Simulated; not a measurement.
# Tl5Si4: a short molecular-dynamics run

A trajectory of Tl5Si4, a defect cell with 9 atoms that was not relaxed first: 60 steps of 1 fs at constant energy, with velocities drawn for 100 K.

All numbers below are computed with an electronic-structure code (DFT PBE, plane waves, PAW, scalar-relativistic, no spin polarisation).

### 1 The structure to begin with

The cell holds 9 atoms (Si4Tl5): a = 6.630 Å, b = 6.780 Å, c = 6.647 Å, α = 91.82°, β = 89.33°, γ = 94.19°.

Coordinates:

```xyz
9
Lattice="6.6259 -0.2447 0.0371 -0.2447 6.7753 -0.1057 0.0371 -0.1057 6.6459" Properties=species:S:1:pos:R:3 pbc="T T T"
Tl   -0.0909    3.2388    3.3635
Tl    2.9958   -0.0907    3.2516
Tl    6.0833    6.4523    3.1066
Tl    3.3209   -0.0459    6.5408
Tl    3.2485    3.3969    6.5072
Si    1.7503    1.5711    1.7223
Si    1.4340    4.6404    5.2381
Si    4.4713    4.8416    1.7250
Si    4.8739    1.2547    4.7022
```

### 2 Molecular dynamics

The input, input.yaml:

```yaml
crystal:
  lattice:
    - [6.625875, -0.244651, 0.037106]
    - [-0.244651, 6.775259, -0.105736]
    - [0.037106, -0.105736, 6.645862]
  atoms:
    - { symbol: Tl, position: [0.001358, 0.486101, 0.513828] }
    - { symbol: Tl, position: [0.4498, 0.010458, 0.486926] }
    - { symbol: Tl, position: [0.952137, 0.994173, 0.477949] }
    - { symbol: Tl, position: [0.496682, 0.026487, 0.981839] }
    - { symbol: Tl, position: [0.504506, 0.534962, 0.984835] }
    - { symbol: Si, position: [0.271766, 0.245789, 0.261551] }
    - { symbol: Si, position: [0.238016, 0.70595, 0.798083] }
    - { symbol: Si, position: [0.700804, 0.744077, 0.26748] }
    - { symbol: Si, position: [0.739859, 0.22294, 0.706961] }
kpoints:
  mp_grid: { grid: [2, 2, 2] }
magnetization:
  spin_polarized: false
scf:
  occupations: { method: fermi_dirac, width: 0.1 }
hamiltonian:
  pseudopotentials: { kind: paw }
  xc: pbe
basis:
  ecutwfc: 420
md:
  timestep: 1.0
  n_steps: 60
  ensemble: nve
  temperature: 100.0
  initial_velocities: maxwell_boltzmann
  seed: 355918
```

Started as:

```console
> dft run input.yaml --threads 2 --pin off --max-ram 2560MiB --backend cpu --events-out ev --progress --plain --runs-dir out
```

The log of the run (excerpt; [...] marks lines left out):

```text
Warning: md: disabling space-group detection — thermal motion breaks the input geometry's symmetry, so no spatial operation reduces the k-mesh or symmetrises the density; time reversal is kept, so that k and −k are solved as one point where they differ and the mesh holds both, and exact [...]
Warning: RAYON_NUM_THREADS=2 ignored (pool sized by the plan → 2); use --threads N
[...]
Pseudopotentials: kind: paw
Pseudopotential: Tl, paw, valence charge 13, recommended cutoff 420 eV (normal), Tl.paw
Pseudopotential: Si, paw, valence charge 4, recommended cutoff 420 eV (normal), Si.paw
Functional definition: PBE
[...]
Crystal: 9 atoms, lattice volume = 297.867 Å³
Basis set: ecut = 420 eV, 5819 PW (Γ), exchange–correlation on 90×96×90 points (8 copies of the dense FFT grid, shifted against one another)
Bands: 50, of which v1, the nominal top of the filled ones, is band 41 counted from 1 (40 counted from 0)
Symmetry: 1 space group operations
k-points: 8
[...]
SCF iter   1: F=—  HF=-59756.325414 eV  |F-HF|=—  |Δ(HF+E_count)|=         —  Δρ=3.02e-3  dr2=5.35e-2  ethr=1.77e-3  ⟨swp⟩=7.8  Hψ=1818  notcnv=0
[...]
md step     0: t =     0.00 fs  T =   100.0 K  F+E_penalty+E_count = -59756.31552069 eV  E_kin = 0.103408 eV  conserved = -59756.21211269 eV  (8 SCF iters)
[...]
md step     2: t =     2.00 fs  T =   100.5 K  F+E_penalty+E_count = -59756.31608673 eV  E_kin = 0.103972 eV  conserved = -59756.21211449 eV  (5 SCF iters)
[...]
md step     4: t =     4.00 fs  T =   106.5 K  F+E_penalty+E_count = -59756.32220146 eV  E_kin = 0.110083 eV  conserved = -59756.21211889 eV  (5 SCF iters)
[...]
md step     6: t =     6.00 fs  T =   117.5 K  F+E_penalty+E_count = -59756.33357969 eV  E_kin = 0.121454 eV  conserved = -59756.21212568 eV  (3 SCF iters)
[...]
md step     8: t =     8.00 fs  T =   133.1 K  F+E_penalty+E_count = -59756.34978696 eV  E_kin = 0.137653 eV  conserved = -59756.21213433 eV  (3 SCF iters)
md step     9: t =     9.00 fs  T =   142.5 K  F+E_penalty+E_count = -59756.35953137 eV  E_kin = 0.147392 eV  conserved = -59756.21213926 eV  (2 SCF iters)
```

### 3 The log goes on

Output, continued (excerpt; [...] marks lines left out):

```text
md step    10: t =    10.00 fs  T =   152.9 K  F+E_penalty+E_count = -59756.37026643 eV  E_kin = 0.158122 eV  conserved = -59756.21214444 eV  (6 SCF iters)
[...]
md step    22: t =    22.00 fs  T =   321.8 K  F+E_penalty+E_count = -59756.54495822 eV  E_kin = 0.332756 eV  conserved = -59756.21220213 eV  (4 SCF iters)
[...]
md step    34: t =    34.00 fs  T =   491.6 K  F+E_penalty+E_count = -59756.72053035 eV  E_kin = 0.508314 eV  conserved = -59756.21221672 eV  (2 SCF iters)
[...]
md step    46: t =    46.00 fs  T =   613.1 K  F+E_penalty+E_count = -59756.84620036 eV  E_kin = 0.633985 eV  conserved = -59756.21221494 eV  (2 SCF iters)
[...]
md step    58: t =    58.00 fs  T =   676.8 K  F+E_penalty+E_count = -59756.91210533 eV  E_kin = 0.699869 eV  conserved = -59756.21223607 eV  (4 SCF iters)
[...]
md step    60: t =    60.00 fs  T =   679.7 K  F+E_penalty+E_count = -59756.91510469 eV  E_kin = 0.702863 eV  conserved = -59756.21224154 eV  (6 SCF iters)
SCF converged after 6 iterations
Free energy (F): -59756.915105 eV
[...]
E sigma→0 (E₀):  -59756.832329 eV
Entropy (-TS):   -0.165551 eV (-18.395 meV/atom)
Fermi energy:    5.483696 eV
[...]
--- Forces (eV/Å), atoms counted from 1 ---
  atom   1  Tl    -0.20327576     0.06740980     0.02032467
  atom   2  Tl    -0.11712047     0.25708222     0.14937719
  atom   3  Tl     0.08465997     0.18584983     0.27760197
  atom   4  Tl    -0.13078950    -0.43760000     0.41273812
  atom   5  Tl    -0.39484658     0.13582224    -0.22381318
  atom   6  Si     0.31416349    -0.19748511     0.09207703
  atom   7  Si     0.23347784     0.15965728    -0.10969437
  atom   8  Si     0.00593034    -0.23179954    -0.04877741
[...]
--- MD trajectory: 60 steps, t = 0.0 → 60.0 fs ---
  final state: T = 679.7 K   F+E_penalty+E_count = -59756.91510469 eV   E_kin = 0.702863 eV
  conserved energy: peak-to-peak 1.288e-4 eV (1.432e-5 eV/atom) over 60.0 fs
```

It took 1.9 min on 2 threads of an Arm CPU, shared host; peak memory 0.63 GiB.

### 4 What the atoms did

One step in 5; energies are changes from step 0; msd is the mean square displacement from the start, the centre of mass held:

| time (fs) | T (K) | potential energy change (meV/atom) | total energy change (meV/atom) | msd Si (Å²) | msd Tl (Å²) |
| --- | --- | --- | --- | --- | --- |
| 0.0 | 100 | 0.0 | 0.00 | 0.000 | 0.000 |
| 5.0 | 111 | -1.3 | 0.00 | 0.000 | 0.000 |
| 10.0 | 153 | -6.1 | 0.00 | 0.001 | 0.000 |
| 15.0 | 216 | -13.4 | -0.01 | 0.003 | 0.000 |
| 20.0 | 291 | -21.9 | -0.01 | 0.006 | 0.001 |
| 25.0 | 368 | -30.8 | -0.01 | 0.011 | 0.001 |
| 30.0 | 440 | -39.0 | -0.01 | 0.019 | 0.001 |
| 35.0 | 504 | -46.4 | -0.01 | 0.030 | 0.002 |
| 40.0 | 559 | -52.7 | -0.01 | 0.046 | 0.003 |
| 45.0 | 605 | -58.0 | -0.01 | 0.065 | 0.004 |
| 50.0 | 642 | -62.3 | -0.01 | 0.088 | 0.005 |
| 55.0 | 668 | -65.2 | -0.01 | 0.116 | 0.006 |
| 60.0 | 680 | -66.6 | -0.01 | 0.148 | 0.008 |

time (fs), T (K) and a bar:
```
      0.0        100 
      3.0        103 
      5.0        111 #
      8.0        133 ##
     10.0        153 ###
     13.0        189 #####
     16.0        231 #######
     18.0        260 ########
     21.0        306 ###########
     23.0        337 ############
     26.0        382 ###############
     29.0        426 #################
     31.0        453 ##################
     34.0        492 ####################
     37.0        527 ######################
     39.0        549 #######################
     42.0        578 #########################
     44.0        596 ##########################
     47.0        621 ###########################
     50.0        642 ############################
     52.0        654 #############################
     55.0        668 #############################
     57.0        674 ##############################
     60.0        680 ##############################
```

Pair distribution over the second half of the run:

| r (Å) | g Tl–Tl | g Tl–Si | g Si–Si |
| --- | --- | --- | --- |
| 0.68 | 0.00 | 0.00 | 0.00 |
| 0.84 | 0.00 | 0.00 | 0.00 |
| 1.00 | 0.00 | 0.00 | 0.00 |
| 1.16 | 0.00 | 0.00 | 0.00 |
| 1.32 | 0.00 | 0.00 | 0.00 |
| 1.48 | 0.00 | 0.00 | 0.00 |
| 1.64 | 0.00 | 0.00 | 0.00 |
| 1.80 | 0.00 | 0.00 | 0.00 |
| 1.96 | 0.00 | 0.00 | 0.00 |
| 2.12 | 0.00 | 0.00 | 0.00 |
| 2.28 | 0.00 | 0.00 | 0.00 |
| 2.44 | 0.00 | 0.00 | 0.00 |
| 2.60 | 0.00 | 2.19 | 0.00 |
| 2.76 | 0.00 | 6.40 | 0.00 |
| 2.92 | 0.00 | 5.48 | 0.00 |
| 3.08 | 0.19 | 2.63 | 0.00 |
| 3.24 | 1.76 | 1.36 | 0.00 |

First peaks of g(r), and the mean number of second-named atoms round a first-named one up to the next minimum:

| pair | peak (Å) | height | minimum (Å) | neighbours |
| --- | --- | --- | --- | --- |
| Tl–Si | 2.76 | 6.4 | - | - |

### 5 Snapshots as a file

Positions (Å) and forces (eV/Å):

```xyz
9
Lattice="6.626 -0.245 0.037 -0.245 6.775 -0.106 0.037 -0.106 6.646" Properties=species:S:1:pos:R:3:forces:R:3 pbc="T T T" time_fs=8.0 T=133 dE=-0.0343
Tl   -0.091    3.243    3.363    0.106    0.491   -0.202
Tl    2.993   -0.096    3.243    0.039   -0.729    0.320
Tl    6.088    6.452    3.108    0.801   -0.269   -0.152
Tl    3.323   -0.042    6.539   -0.035   -0.124    0.210
Tl    3.253    3.388    6.514    0.423   -1.081    0.073
Si    1.727    1.577    1.722   -0.347    0.453   -0.210
Si    1.425    4.644    5.251   -0.458    0.895   -0.952
Si    4.466    4.872    1.733   -0.050   -0.202    0.269
Si    4.851    1.263    4.694   -0.479    0.566    0.644
9
Lattice="6.626 -0.245 0.037 -0.245 6.775 -0.106 0.037 -0.106 6.646" Properties=species:S:1:pos:R:3:forces:R:3 pbc="T T T" time_fs=15.0 T=216 dE=-0.1203
Tl   -0.092    3.248    3.363    0.081    0.443   -0.177
Tl    2.990   -0.103    3.237   -0.028   -0.639    0.275
Tl    6.095    6.450    3.108    0.756   -0.144   -0.033
Tl    3.325   -0.039    6.539   -0.075   -0.156    0.242
Tl    3.258    3.378    6.520    0.317   -0.957    0.003
Si    1.701    1.590    1.718   -0.256    0.365   -0.151
Si    1.409    4.664    5.245   -0.313    0.818   -0.848
Si    4.461    4.895    1.745   -0.113   -0.278    0.174
Si    4.822    1.280    4.699   -0.370    0.548    0.514
9
Lattice="6.626 -0.245 0.037 -0.245 6.775 -0.106 0.037 -0.106 6.646" Properties=species:S:1:pos:R:3:forces:R:3 pbc="T T T" time_fs=22.0 T=322 dE=-0.2294
Tl   -0.092    3.254    3.362    0.040    0.377   -0.153
Tl    2.987   -0.111    3.231   -0.103   -0.522    0.234
Tl    6.103    6.448    3.109    0.687   -0.009    0.098
Tl    3.327   -0.036    6.539   -0.122   -0.202    0.287
Tl    3.264    3.366    6.526    0.171   -0.796   -0.105
Si    1.670    1.609    1.712   -0.144    0.258   -0.076
Si    1.388    4.697    5.225   -0.120    0.718   -0.712
Si    4.454    4.913    1.760   -0.167   -0.342    0.092
Si    4.786    1.306    4.712   -0.242    0.517    0.335
9
Lattice="6.626 -0.245 0.037 -0.245 6.775 -0.106 0.037 -0.106 6.646" Properties=species:S:1:pos:R:3:forces:R:3 pbc="T T T" time_fs=30.0 T=440 dE=-0.3513
Tl   -0.092    3.262    3.360   -0.017    0.291   -0.123
Tl    2.984   -0.121    3.225   -0.180   -0.371    0.209
Tl    6.114    6.447    3.110    0.589    0.118    0.226
Tl    3.328   -0.033    6.539   -0.173   -0.269    0.343
Tl    3.272    3.349    6.533    0.005   -0.598   -0.232
Si    1.632    1.637    1.703   -0.011    0.136    0.007
Si    1.361    4.750    5.187    0.092    0.601   -0.559
Si    4.443    4.927    1.779   -0.203   -0.385    0.022
Si    4.741    1.346    4.733   -0.101    0.476    0.107
9
Lattice="6.626 -0.245 0.037 -0.245 6.775 -0.106 0.037 -0.106 6.646" Properties=species:S:1:pos:R:3:forces:R:3 pbc="T T T" time_fs=38.0 T=538 dE=-0.4529
Tl   -0.092    3.271    3.359   -0.076    0.207   -0.090
Tl    2.980   -0.133    3.219   -0.233   -0.213    0.209
Tl    6.127    6.445    3.111    0.476    0.190    0.308
Tl    3.329   -0.031    6.541   -0.205   -0.341    0.391
Tl    3.279    3.331    6.539   -0.133   -0.399   -0.323
Si    1.593    1.667    1.694    0.110    0.025    0.070
Si    1.337    4.816    5.138    0.247    0.495   -0.433
Si    4.427    4.932    1.798   -0.201   -0.388   -0.019
Si    4.694    1.397    4.757    0.015    0.424   -0.113
9
Lattice="6.626 -0.245 0.037 -0.245 6.775 -0.106 0.037 -0.106 6.646" Properties=species:S:1:pos:R:3:forces:R:3 pbc="T T T" time_fs=45.0 T=605 dE=-0.5223
Tl   -0.092    3.279    3.357   -0.125    0.146   -0.057
Tl    2.976   -0.144    3.215   -0.246   -0.075    0.216
Tl    6.139    6.444    3.114    0.366    0.207    0.336
Tl    3.330   -0.031    6.543   -0.206   -0.396    0.418
Tl    3.285    3.314    6.544   -0.230   -0.226   -0.351
Si    1.562    1.694    1.688    0.198   -0.058    0.099
Si    1.320    4.882    5.086    0.318    0.407   -0.345
Si    4.409    4.930    1.815   -0.165   -0.358   -0.036
Si    4.653    1.450    4.777    0.091    0.353   -0.283
9
Lattice="6.626 -0.245 0.037 -0.245 6.775 -0.106 0.037 -0.106 6.646" Properties=species:S:1:pos:R:3:forces:R:3 pbc="T T T" time_fs=52.0 T=654 dE=-0.5726
Tl   -0.093    3.287    3.355   -0.168    0.100   -0.021
Tl    2.972   -0.155    3.212   -0.218    0.069    0.208
Tl    6.153    6.444    3.117    0.244    0.198    0.328
Tl    3.330   -0.031    6.547   -0.182   -0.432    0.427
Tl    3.291    3.297    6.547   -0.311   -0.054   -0.322
Si    1.533    1.720    1.683    0.264   -0.129    0.106
Si    1.308    4.956    5.029    0.320    0.310   -0.255
Si    4.389    4.921    1.831   -0.100   -0.304   -0.043
Si    4.613    1.508    4.791    0.151    0.243   -0.428
9
Lattice="6.626 -0.245 0.037 -0.245 6.775 -0.106 0.037 -0.106 6.646" Properties=species:S:1:pos:R:3:forces:R:3 pbc="T T T" time_fs=60.0 T=680 dE=-0.5996
Tl   -0.094    3.297    3.352   -0.203    0.067    0.020
Tl    2.966   -0.167    3.208   -0.117    0.257    0.149
Tl    6.169    6.444    3.121    0.085    0.186    0.278
Tl    3.329   -0.032    6.552   -0.131   -0.438    0.413
Tl    3.296    3.276    6.551   -0.395    0.136   -0.224
Si    1.506    1.747    1.680    0.314   -0.197    0.092
Si    1.300    5.046    4.958    0.233    0.160   -0.110
Si    4.364    4.906    1.849    0.006   -0.232   -0.049
Si    4.571    1.579    4.799    0.208    0.061   -0.570
```

### 6 Results

| quantity | value |
| --- | --- |
| length | 60 steps of 1 fs |
| temperature, first and last step | 100 and 680 K |
| temperature, second half | mean 589 K, from 440 to 680 K |
| potential energy, second half | -56 meV/atom from the start |
| largest change of the total energy | 0.01 meV/atom |
| mean square displacement, second half | Si 0.071, Tl 0.004 Å² |

**Reading.** The temperature starts at 100 K and averages 589 K in the second half, where it still rises, from 440 to 680 K; the start was no minimum (force components up to 1.1 eV/Å), and the potential energy that it sheds (56 meV/atom) turns into motion. The total energy strays from its start by at most 0.01 meV/atom, under 0.1 % of the mean kinetic energy, so a step of 1 fs is short enough over this time. The farthest move is 0.51 Å, and the typical spacing of atoms 2.6 Å: no atom has changed site so far. Averages from a run of 60 fs with 9 atoms are rough. The k-mesh is coarse.
